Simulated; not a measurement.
**TiH (doublet): trial inputs and their diagnosis at distance Ti1–H2 = 1.886 Å**

2 inputs are run for TiH (doublet) as typed; the log has to tell whether the result can be used and what must change.

Program: an electronic-structure code, Gaussian basis. Level of theory: the settings change from run to run. These are calculated values, not measurements.

52 further runs of the same task are left out: 33 for a known fault of the program, 12 that didn't finish, 7 set aside as unsound or not needed. Runs told in other sessions of the task aren't counted.

**1. The system**

The geometry derives from a PBE0/def2-TZVP stationary point (not a proven minimum). One bond is set to the value named and the two fragments are kept rigid.

2 atoms, charge 0, spin multiplicity 2.

Atoms are counted from 1 here; the program's logs count them from 0.

Bond lengths: Ti1–H2 1.886 Å.

**2. Attempt 1**

in.yaml reads:

```yaml
crystal:
  periodic: [false, false, false]
  atoms:
    - {symbol: Ti, position_ang: [0.000000, 0.000000, 0.000000]}
    - {symbol: H, position_ang: [0.000000, 0.000000, 1.886000]}
basis:
  gaussian: {orbitals: def2-SVP}
magnetization: {spin_polarized: false, initial_magnetization: 1}
correlation: {method: fic_mrcisd_q, electrons: valence}
```

The run is started by

```sh
$ dft run in.yaml --threads 1 --pin off --events-out ev --progress --plain --max-ram 2393MiB
```

What it wrote:

```text
Error: this correlation method needs an active space: name one as the reference
```

Wall time 0.03 s (1 thread of Arm Neoverse V1, shared host).

**Diagnosis.** The run was refused. This method needs an active space and has none. To mend it, add an active_space block.

**3. Attempt 2**

in.yaml reads:

```yaml
crystal:
  periodic: [false, false, false]
  atoms:
    - {symbol: Ti, position_ang: [0.000000, 0.000000, 0.000000]}
    - {symbol: H, position_ang: [0.000000, 0.000000, 1.886000]}
basis:
  gaussian: {orbitals: 6-31G}
correlation: {method: sc_nevpt2, electrons: outside_noble_gas, active_space: {window: {electrons: 3, orbitals: 3}}}
magnetization: {spin_polarized: true, initial_magnetization: 1}
```

The command is unchanged.

What it wrote:

```text
Error: invalid value for `correlation.active_space`: it starts from restricted Hartree–Fock orbitals; set hamiltonian.xc: hf without magnetization.spin_polarized
```

It took 0.03 s on 1 thread of Arm Neoverse V1, shared host.

**Diagnosis.** The run was refused. An active space is asked on unrestricted orbitals. To mend it, drop spin_polarized: true.

**4. How the runs ended**

```csv
attempt,level,ended,cause,time
1,'fic_mrcisd_q'/def2-SVP,refused,this method needs an active space and has none,0.03 s
2,"NEVPT2(3,3)/6-31G",refused,an active space is asked on unrestricted orbitals,0.03 s
```

2 refused.
